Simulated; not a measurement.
**BaSi3: one candidate structure**

Aim: relax BaSi3 from this start, ReO3 type (Pm-3m, No. 221), and see where it ends.

Program: an electronic-structure code. Level of theory: DFT PBE, scalar-relativistic, plane waves, PAW. These are calculated values, not measurements.

**1. The structure to begin with**

Symmetry: Pm-3m, No. 221, cubic system. Conventional cell: a = 4.703 Å, b = 4.703 Å, c = 4.703 Å, α = 90.00°, β = 90.00°, γ = 90.00°. Ba (site symmetry m-3m) has 6 Si at 2.35 Å as nearest neighbours. Around Si (site symmetry 4/mmm) lie 2 Ba at 2.35 Å.

Coordinates:

```cif
data_structure
_symmetry_space_group_name_H-M 'P 1'
_symmetry_Int_Tables_number 1
_cell_length_a 4.7027
_cell_length_b 4.7027
_cell_length_c 4.7027
_cell_angle_alpha 90.000
_cell_angle_beta 90.000
_cell_angle_gamma 90.000
_cell_volume 104.00
loop_
_atom_site_label
_atom_site_type_symbol
_atom_site_fract_x
_atom_site_fract_y
_atom_site_fract_z
_atom_site_occupancy
Ba1 Ba 0.00000 0.00000 0.00000 1
Si1 Si 0.50000 0.00000 0.00000 1
Si2 Si 0.00000 0.50000 0.00000 1
Si3 Si 0.00000 0.00000 0.50000 1
```

This is candidate A: ReO3 type (Pm-3m, No. 221).

**2. Quick check of gap, pressure and forces (candidate A)**

input.yaml reads:

```yaml
crystal:
  lattice:
    - [4.7026856123, 0.0, 0.0]
    - [0.0, 4.7026856123, 0.0]
    - [0.0, 0.0, 4.7026856123]
  atoms:
    - { symbol: Ba, position: [0.0, 0.0, 0.0] }
    - { symbol: Si, position: [0.5, 0.0, 0.0] }
    - { symbol: Si, position: [0.0, 0.5, 0.0] }
    - { symbol: Si, position: [0.0, 0.0, 0.5] }
basis:
  ecutwfc: 420
kpoints:
  mp_grid: { grid: [4, 4, 4] }
hamiltonian:
  xc: pbe
scf:
  occupations: { method: gaussian, width: 0.1 }
  lower_state_search: "off"
output:
  forces: true
  stress: true
  eigenvalues: true
```

Launch:

```
dft run input.yaml --threads 1 --pin off --max-ram 2560MiB --backend cpu --events-out ev --progress --plain --runs-dir out
```

The log of the run, shortened:

```text
Warning: RAYON_NUM_THREADS=1 ignored (pool sized by the plan → 1); use --threads N
[...]
Pseudopotentials: kind: paw
Pseudopotential: Ba, paw, valence charge 10, recommended cutoff 420 eV (normal), Ba.paw
Pseudopotential: Si, paw, valence charge 4, recommended cutoff 420 eV (normal), Si.paw
Functional definition: PBE
[...]
Crystal: 4 atoms, lattice volume = 104.001 Å³
Basis set: ecut = 420 eV, 2007 PW (Γ), exchange–correlation on 64×64×64 points (8 copies of the dense FFT grid, shifted against one another)
Bands: 15, of which v1, the nominal top of the filled ones, is band 11 counted from 1 (10 counted from 0)
Symmetry: 48 space group operations
Space group: Pm-3m (ITA 221), of the structure as read, at distance tolerance 4.7e-5 Å
[...]
Free energy (F): -7843.681325 eV
[...]
E sigma→0 (E₀):  -7843.667765 eV
Entropy (-TS):   -0.027120 eV (-6.780 meV/atom)
Fermi energy:    6.229827 eV
[...]
--- Forces (eV/Å), atoms counted from 1 ---
  atom   1  Ba    -0.00000000     0.00000000    -0.00000000
  atom   2  Si    -0.00000000     0.00000000     0.00000000
  atom   3  Si     0.00000000    -0.00000000    -0.00000000
  atom   4  Si     0.00000000    -0.00000000    -0.00000000
[...]
--- Stress (GPa, compression-positive) ---
       28.708574       0.000000       0.000000
       -0.000000      28.708574       0.000000
        0.000000      -0.000000      28.708574
  P = ⅓ Tr σ = 28.7086 GPa (287.086 kbar)
--- Band table (eV; the first three rows and the last of 10) ---
  k-point 0: bands = ["-21.3951", "-7.8219", "-7.8219", "-7.8219", "-1.3711", "-0.6077", "-0.6077", "6.4674", "6.4674", "6.4674", "7.3971", "7.3971", "7.3971", "7.4722", "7.4722"]
[...]
```

Wall time 1.2 s (1 thread of Arm Neoverse V2, shared host); peak memory 0.32 GiB.

Read-out: pressure 28.7 GPa, largest force 0.00 eV/Å, gap on this mesh none (metal). Stress or forces are large, so a loose relaxation on a coarse mesh comes first.

**3. A loose first relaxation (candidate A)**

input.yaml, as its differences from that of step 2:

```diff
@@ -23 +23,6 @@
   eigenvalues: true
+relax:
+  adjacent_minimum: "off"
+  f_tol: 0.04
+  max_steps: 70
+  cell: { stress_tol: 0.4 }
```

Launch:

```
dft run input.yaml --threads 1 --pin off --max-ram 2560MiB --backend cpu --events-out ev --progress --plain --runs-dir out
```

The log of the run:

```text
Warning: RAYON_NUM_THREADS=1 ignored (pool sized by the plan → 1); use --threads N
Engine: dft, aarch64-unknown-linux-gnu
[... 4 set-up lines as earlier in the session ...]
  parameter kappa = 0.804
  parameter beta = 0.06672455060314922
  exchange = pbe_x(kappa = kappa, mu = beta*pi^2/3)
  correlation = pbe_c(beta = beta)
Crystal: 4 atoms, lattice volume = 104.001 Å³
Basis set: ecut = 420 eV, 2007 PW (Γ), exchange–correlation on 64×64×64 points (8 copies of the dense FFT grid, shifted against one another)
Bands: 15, of which v1, the nominal top of the filled ones, is band 11 counted from 1 (10 counted from 0)
[... 2 set-up lines as earlier in the session ...]
k-points: 10 of 64
Non-local potential: Ba, projectors of the file, l = 0: 3, l = 1: 2, l = 2: 2, l = 3: 2
Non-local potential: Si, projectors of the file, l = 0: 2, l = 1: 2, l = 2: 2
PAW form: soft (Blöchl's): semilocal exchange-correlation on the pseudo side does not see the compensation charge
PAW one-centre angular grid: Ba, 194 points (default); XC on 64 Gauss nodes
PAW one-centre angular grid: Si, 110 points (default); XC on 64 Gauss nodes
Initial density: superposition of atomic densities (neutral atoms: chi_scale 0, normalization atom), corrected by the library's trained network
Initial wavefunctions: pseudopotential atomic-orbital guess
Functional: x = pbe(κ = 0.804, μ = 0.2195149727645171), c = pbe(β = 0.06672455060314922)
SCF iter   1: F=—  HF=-7843.831903 eV  |F-HF|=—  |Δ(HF+E_count)|=         —  Δρ=1.74e-2  dr2=5.78e-1  ethr=1.77e-3  ⟨swp⟩=7.2  Hψ=1119  notcnv=0
preconditioner: auto → LDOS  [metal: Δε(μ)=0.101 eV  Ē_g=8.401 eV  σ=0.100 eV  W_gap=0.43  n_scr=18 (ndim 8)  ℏωp=16.3 eV  f_vac=0.088  D(μ)=4.94/eV (n_scr^D=32)  β→1.0]
SCF iter   2: F=—  HF=-7843.675064 eV  |F-HF|=—  |Δ(HF+E_count)|=   1.57e-1  Δρ=6.36e-3  dr2=7.14e-2  ethr=1.77e-3  ⟨swp⟩=2.4  Hψ=344  notcnv=0  defer=2
SCF iter   3: F=—  HF=-7843.678925 eV  |F-HF|=—  |Δ(HF+E_count)|=   3.86e-3  Δρ=1.59e-3  dr2=4.83e-3  ethr=3.24e-4  ⟨swp⟩=2.1  Hψ=290  notcnv=0  defer=2
SCF iter   4: F=—  HF=-7843.680849 eV  |F-HF|=—  |Δ(HF+E_count)|=   1.92e-3  Δρ=5.39e-4  dr2=8.67e-4  ethr=2.19e-5  ⟨swp⟩=2.3  Hψ=211  notcnv=0  defer=2
SCF iter   5: F=—  HF=-7843.681188 eV  |F-HF|=—  |Δ(HF+E_count)|=   3.39e-4  Δρ=1.25e-4  dr2=4.03e-5  ethr=3.94e-6  ⟨swp⟩=2.2  Hψ=225  notcnv=0  defer=2
SCF iter   6: F=—  HF=-7843.681325 eV  |F-HF|=—  |Δ(HF+E_count)|=   1.37e-4  Δρ=2.27e-5  dr2=2.56e-7  ethr=1.83e-7  ⟨swp⟩=2.2  Hψ=239  notcnv=0  defer=2
SCF iter   7: F=-7843.681325 eV  HF=-7843.681325 eV  |F-HF|=3.61e-9  |Δ(HF+E_count)|=   3.20e-7  Δρ=2.10e-6  dr2=5.80e-9  ethr=4.55e-10  ⟨swp⟩=8.4  Hψ=974  notcnv=0
SCF 1 converged in 7 iterations: F = -7843.681325 eV  dr2 = 5.80e-9
relax step   1: F+E_penalty+E_count = -7843.68132517 eV  Δ(F+E_penalty+E_count) = +0.000e0 eV  max|allowed force component| = 1.475e-30 eV/Å  Δτ_max = 0.0000 Å  P = +28.709 GPa  Ω = 104.001 Å³  (7 SCF iters, dr2 threshold 1.00e-7 eV, accepted)
Crystal: 4 atoms, lattice volume = 119.965 Å³
Basis set: ecut = 420 eV, 2325 PW (Γ), exchange–correlation on 64×64×64 points (8 copies of the dense FFT grid, shifted against one another)
Initial density: handed on by an earlier stage of this run
Initial wavefunctions: those handed on with the density
iter 1 solved again at ethr=9.45e-4 eV; its pass at ethr=3.10e-3 eV (dr2=2.08e-1 eV) is discarded
SCF iter   1: F=—  HF=-7845.864549 eV  |F-HF|=—  |Δ(HF+E_count)|=         —  Δρ=9.68e-3  dr2=2.08e-1  ethr=9.45e-4  ⟨swp⟩=1.0  Hψ=1368  notcnv=0
preconditioner: auto → LDOS  [metal: Δε(μ)=0.074 eV  Ē_g=7.740 eV  σ=0.100 eV  W_gap=0.38  n_scr=18 (ndim 8)  ℏωp=15.2 eV  f_vac=0.079  D(μ)=5.31/eV (n_scr^D=32)  β→1.0]
SCF iter   2: F=—  HF=-7845.784365 eV  |F-HF|=—  |Δ(HF+E_count)|=   8.02e-2  Δρ=3.06e-3  dr2=1.73e-2  ethr=9.45e-4  ⟨swp⟩=2.4  Hψ=253  notcnv=0
SCF iter   3: F=—  HF=-7845.790778 eV  |F-HF|=—  |Δ(HF+E_count)|=   6.41e-3  Δρ=8.42e-4  dr2=3.02e-3  ethr=7.87e-5  ⟨swp⟩=2.4  Hψ=282  notcnv=0
SCF iter   4: F=—  HF=-7845.791554 eV  |F-HF|=—  |Δ(HF+E_count)|=   7.75e-4  Δρ=2.34e-4  dr2=6.96e-5  ethr=1.37e-5  ⟨swp⟩=2.0  Hψ=226  notcnv=0
SCF iter   5: F=—  HF=-7845.791894 eV  |F-HF|=—  |Δ(HF+E_count)|=   3.41e-4  Δρ=3.98e-5  dr2=3.53e-6  ethr=3.17e-7  ⟨swp⟩=2.2  Hψ=241  notcnv=0
SCF iter   6: F=-7845.791895 eV  HF=-7845.791895 eV  |F-HF|=3.94e-9  |Δ(HF+E_count)|=   1.02e-6  Δρ=7.29e-6  dr2=5.84e-8  ethr=1.82e-9  ⟨swp⟩=9.1  Hψ=1039  notcnv=0
SCF 2 converged in 6 iterations: F = -7845.791895 eV  dr2 = 5.84e-8
relax step   2: F+E_penalty+E_count = -7845.79189529 eV  Δ(F+E_penalty+E_count) = -2.111e0 eV  max|allowed force component| = 1.808e-31 eV/Å  Δτ_max = 0.0000 Å  P = +15.152 GPa  Ω = 119.965 Å³  energy of the carried Pulay correction = -1.269e-3 eV  (6 SCF iters, dr2 threshold 4.00e-7 eV, accepted)
Crystal: 4 atoms, lattice volume = 137.484 Å³
Basis set: ecut = 420 eV, 2721 PW (Γ), exchange–correlation on 64×64×64 points (8 copies of the dense FFT grid, shifted against one another)
iter 1 solved again at ethr=8.05e-4 eV; its pass at ethr=3.10e-3 eV (dr2=1.77e-1 eV) is discarded
SCF iter   1: F=—  HF=-7847.032281 eV  |F-HF|=—  |Δ(HF+E_count)|=         —  Δρ=8.08e-3  dr2=1.79e-1  ethr=8.05e-4  ⟨swp⟩=1.2  Hψ=1384  notcnv=0
preconditioner: auto → LDOS  [insulator: Δε(μ)=0.125 eV  Ē_g=7.396 eV  σ=0.100 eV  W_gap=0.57  n_scr=18 (ndim 8)  ℏωp=14.2 eV  f_vac=0.088  D(μ)=5.55/eV (n_scr^D=32)  ε∞_Penn≈4.7  β→1.0]
SCF iter   2: F=—  HF=-7846.964455 eV  |F-HF|=—  |Δ(HF+E_count)|=   6.78e-2  Δρ=2.58e-3  dr2=1.31e-2  ethr=8.05e-4  ⟨swp⟩=2.5  Hψ=280  notcnv=0
SCF iter   3: F=—  HF=-7846.970077 eV  |F-HF|=—  |Δ(HF+E_count)|=   5.62e-3  Δρ=6.85e-4  dr2=2.50e-3  ethr=5.96e-5  ⟨swp⟩=2.4  Hψ=258  notcnv=0
SCF iter   4: F=—  HF=-7846.970534 eV  |F-HF|=—  |Δ(HF+E_count)|=   4.57e-4  Δρ=2.01e-4  dr2=7.20e-5  ethr=1.14e-5  ⟨swp⟩=2.1  Hψ=225  notcnv=0
SCF iter   5: F=—  HF=-7846.970834 eV  |F-HF|=—  |Δ(HF+E_count)|=   3.01e-4  Δρ=3.67e-5  dr2=2.75e-6  ethr=3.27e-7  ⟨swp⟩=2.2  Hψ=272  notcnv=0
SCF iter   6: F=-7846.970835 eV  HF=-7846.970835 eV  |F-HF|=1.09e-7  |Δ(HF+E_count)|=   1.04e-6  Δρ=9.40e-6  dr2=1.78e-7  ethr=1.82e-9  ⟨swp⟩=9.3  Hψ=1070  notcnv=0
SCF 3 converged in 6 iterations: F = -7846.970835 eV  dr2 = 1.78e-7
relax step   3: F+E_penalty+E_count = -7846.97083535 eV  Δ(F+E_penalty+E_count) = -1.179e0 eV  max|allowed force component| = 2.445e-31 eV/Å  Δτ_max = 0.0000 Å  P = +7.330 GPa  Ω = 137.484 Å³  energy of the carried Pulay correction = -2.470e-3 eV  (6 SCF iters, dr2 threshold 4.00e-7 eV, accepted)
[... 11 lines left out ...]
relax step   4: F+E_penalty+E_count = -7847.57475070 eV  Δ(F+E_penalty+E_count) = -6.039e-1 eV  max|allowed force component| = 5.228e-31 eV/Å  Δτ_max = 0.0000 Å  P = +3.108 GPa  Ω = 157.143 Å³  energy of the carried Pulay correction = -3.630e-3 eV  (6 SCF iters, dr2 threshold 4.00e-7 eV, accepted)
[... 12 lines left out ...]
relax step   5: F+E_penalty+E_count = -7847.85132103 eV  Δ(F+E_penalty+E_count) = -2.766e-1 eV  max|allowed force component| = 1.313e-31 eV/Å  Δτ_max = 0.0000 Å  P = +1.271 GPa  Ω = 178.593 Å³  energy of the carried Pulay correction = -4.717e-3 eV  (7 SCF iters, dr2 threshold 4.00e-7 eV, accepted)
[... 11 lines left out ...]
relax step   6: F+E_penalty+E_count = -7847.93899147 eV  Δ(F+E_penalty+E_count) = -8.767e-2 eV  max|allowed force component| = 3.903e-32 eV/Å  Δτ_max = 0.0000 Å  P = +0.028 GPa  Ω = 201.911 Å³  energy of the carried Pulay correction = -5.734e-3 eV  (6 SCF iters, dr2 threshold 4.00e-7 eV, accepted)
[... 11 lines left out ...]
relax step   7: F+E_penalty+E_count = -7848.05838982 eV  Δ(F+E_penalty+E_count) = -1.194e-1 eV  max|allowed force component| = 2.229e-31 eV/Å  Δτ_max = 0.0000 Å  P = +0.500 GPa  Ω = 201.911 Å³  stress off target by 5.00e-1 GPa  SCF on the basis re-selected at this cell (its energy is not comparable with the rows above)  (6 SCF iters)
[... 12 lines left out ...]
relax step   8: F+E_penalty+E_count = -7848.08112216 eV  Δ(F+E_penalty+E_count) = -2.273e-2 eV  max|allowed force component| = 1.227e-31 eV/Å  Δτ_max = 0.0000 Å  P = +0.209 GPa  Ω = 212.714 Å³  energy of the carried Pulay correction = -4.189e-4 eV  (6 SCF iters, dr2 threshold 4.00e-7 eV, accepted)
[... 13 lines left out ...]
relax step   9: F+E_penalty+E_count = -7848.08724908 eV  Δ(F+E_penalty+E_count) = -6.127e-3 eV  max|allowed force component| = 1.323e-30 eV/Å  Δτ_max = 0.0000 Å  P = +0.044 GPa  Ω = 221.215 Å³  energy of the carried Pulay correction = -9.152e-4 eV  (8 SCF iters, accepted)
Basis set: ecut = 420 eV, 4385 PW (Γ), exchange–correlation on 90×90×90 points (8 copies of the dense FFT grid, shifted against one another)
iter 1 solved again at ethr=7.53e-8 eV; its pass at ethr=3.10e-3 eV (dr2=1.66e-5 eV) is discarded
SCF iter   1: F=—  HF=-7848.088203 eV  |F-HF|=—  |Δ(HF+E_count)|=         —  Δρ=2.69e-5  dr2=1.42e-7  ethr=7.53e-8  ⟨swp⟩=4.0  Hψ=1609  notcnv=0
preconditioner: auto → LDOS  [metal: Δε(μ)=0.024 eV  Ē_g=3.621 eV  σ=0.100 eV  W_gap=0.13  n_scr=26 (ndim 8)  ℏωp=9.3 eV  f_vac=0.129  D(μ)=15.64/eV (n_scr^D=170)  β→1.0]
SCF iter   2: F=—  HF=-7848.088214 eV  |F-HF|=—  |Δ(HF+E_count)|=   1.02e-5  Δρ=1.88e-6  dr2=4.80e-9  ethr=6.45e-10  ⟨swp⟩=2.1  Hψ=260  notcnv=0
SCF iter   3: F=-7848.088214 eV  HF=-7848.088214 eV  |F-HF|=3.36e-10  |Δ(HF+E_count)|=   2.13e-8  Δρ=5.36e-7  dr2=1.02e-9  ethr=1.16e-11  ⟨swp⟩=5.4  Hψ=629  notcnv=0
SCF 10 converged in 3 iterations: F = -7848.088214 eV  dr2 = 1.02e-9
relax step  10: F+E_penalty+E_count = -7848.08821353 eV  Δ(F+E_penalty+E_count) = -9.644e-4 eV  max|allowed force component| = 7.889e-31 eV/Å  Δτ_max = 0.0000 Å  P = +0.045 GPa  Ω = 221.215 Å³  stress off target by 4.47e-2 GPa  SCF on the basis re-selected at this cell (its energy is not comparable with the rows above)  (3 SCF iters)
basis re-selected at this cell: Δ(F+E_penalty+E_count) = -9.644e-4 eV, ΔP = +0.000 GPa vs the last step (what re-selecting the basis moved, of the pressure what is left beyond the Pulay correction that the steps carried, after the strain that the cell walked since its last selection, with what the two solves' SCF thresholds leave and, on support functions, any second-order correction that the steps lacked; it is no measure of the basis error at this ecutwfc). The dense FFT grid was sized anew with the basis: this SCF ran on 45×45×45 points, the steps before it on 40×40×40, so part of this shift can come from that change (see relax.cell in the input reference). This SCF's stress stands 4.47e-2 GPa from its target on what of the cell is left free (relax.cell.stress_tol is 4.00e-1 GPa) and its largest allowed force component is 7.89e-31 eV/Å (relax.f_tol is 4.00e-2 eV/Å): within both
SCF converged after 3 iterations
Free energy (F): -7848.088214 eV
Harris-Foulkes:  -7848.088214 eV  (|F-HF|=3.36e-10)
Internal energy: -7848.010035 eV  (E = F + TS)
E sigma→0 (E₀):  -7848.049124 eV
Entropy (-TS):   -0.078178 eV (-19.545 meV/atom)
Fermi energy:    0.769985 eV
--- Per-component energies (eV) ---
  E_band       = -151.499711
  E_kinetic    = 274.636979
  E_local      = -900.318434  (includes V_loc(G=0)·N_el)
  E_nonlocal   = 136.762632
  E_hartree    = 320.196788
  E_xc         = -324.106380
  E_vxc        = -262.610775  (∫ρ·V_xc dr)
  E_paw        = -6761.298515  (= ΣΔE_a)
  E_vpaw       = -40.364215  (= ΣTr[D̂ρ^β])
  E_aug_tail   = 0.000023  (compensation charges beyond the density's cutoff)
  E_ewald      = -593.883128
  E_smearing   = -0.078178  (= −TS)
  E_closure    = 0.000000  (closes the sum)
  Σ components = -7848.088214   (vs F -7848.088214, Δ=0.00e0)
--- Forces (eV/Å), atoms counted from 1 ---
  atom   1  Ba     0.00000000    -0.00000000     0.00000000
  atom   2  Si    -0.00000000     0.00000000    -0.00000000
  atom   3  Si    -0.00000000     0.00000000     0.00000000
  atom   4  Si    -0.00000000    -0.00000000     0.00000000
  max |Σ_I F_I| component: 4.60e-31 eV/Å
--- Stress (GPa, compression-positive) ---
        0.044687      -0.000000       0.000000
       -0.000000       0.044687       0.000000
        0.000000       0.000000       0.044687
  P = ⅓ Tr σ = 0.0447 GPa (0.447 kbar)
--- Band table (eV; the first three rows and the last of 10) ---
  k-point 0: bands = ["-25.9049", "-11.4467", "-11.4467", "-11.4467", "-6.2071", "-5.5849", "-5.5849", "0.7020", "0.7020", "0.7020", "1.5886", "1.5886", "1.5886", "2.4453", "2.4453"]
  k-point 1: bands = ["-25.9044", "-11.5090", "-11.4454", "-11.4454", "-6.0777", "-5.5774", "-5.3678", "0.3815", "0.6998", "0.6998", "1.2706", "1.2706", "1.3573", "1.4363", "2.3303"]
  k-point 2: bands = ["-25.9040", "-11.5684", "-11.4440", "-11.4440", "-6.0004", "-5.5700", "-5.0429", "-0.1598", "0.6864", "0.6864", "0.7841", "1.0489", "1.0489", "1.3000", "2.3047"]
  k-point 9: bands = ["-25.9021", "-11.5619", "-11.5619", "-11.5619", "-4.9972", "-4.9972", "-4.9972", "-0.6017", "-0.3630", "-0.3630", "-0.3630", "0.0828", "0.0828", "2.5858", "2.5858"]
--- Relaxed structure (8 steps of the walk, 8 accepted, 2 SCFs on fresh bases) ---
  F+E_penalty+E_count = -7848.08821353 eV   max|allowed force component| = 7.889e-31 eV/Å   (the final SCF, on the basis selected at the relaxed cell)
  cell:  # Å, volume = 221.2146 Å³
    - [6.047899827434897, 4.361428853226926e-33, 2.5679065925163143e-34]
    - [8.213288742001399e-33, 6.047899827434897, -2.5679065925163143e-34]
    - [-2.5679065925163143e-34, -2.5679065925163143e-34, 6.047899827434897]
  atoms:
    - { symbol: Ba, position: [-4.749284665210646e-38, 5.8324548534402334e-39, -3.3328313439638646e-39] }
    - { symbol: Si, position: [0.49999999999999994, 1.0831701867546905e-38, -3.3328313442080454e-39] }
    - { symbol: Si, position: [-1.4164533211749605e-38, 0.49999999999999994, 9.998494032720356e-39] }
    - { symbol: Si, position: [-8.332078356043233e-40, -2.49962350883358e-39, 0.49999999999999994] }
```

Run time: 16 s. Hardware: 1 thread of Arm Neoverse V2, shared host; peak memory 0.42 GiB.

Relaxation path:

```csv
step,energy from step 1 (eV/cell),largest force component (eV/Å),pressure (GPa),volume (Å³)
1,0.0000,0.0000,28.71,104.00
2,-2.1106,0.0000,15.15,119.96
3,-3.2895,0.0000,7.33,137.48
4,-3.8934,0.0000,3.11,157.14
5,-4.1700,0.0000,1.27,178.59
6,-4.2577,0.0000,0.03,201.91
7,-4.3771,0.0000,0.50,201.91
8,-4.3998,0.0000,0.21,212.71
9,-4.4059,0.0000,0.04,221.21
10,-4.4069,0.0000,0.04,221.21
```

Step 1 is the start. Steps 7, 10 each repeat the geometry before them on a plane-wave basis chosen anew, so the energy can jump there without any move.

|  | before | after | change |
| --- | --- | --- | --- |
| a (Å) | 4.703 | 6.048 | +28.6 % |
| b (Å) | 4.703 | 6.048 | +28.6 % |
| c (Å) | 4.703 | 6.048 | +28.6 % |
| volume (Å³/atom) | 26.00 | 55.30 | +112.7 % |
| shortest distance (Å) | 2.351 | 3.024 | +28.6 % |
| space group (0.01 Å) | Pm-3m | Pm-3m | same |

The run keeps the 48 symmetry operations of the start, so it could not have lowered the symmetry.

(Part 1 of 3 ends here.)
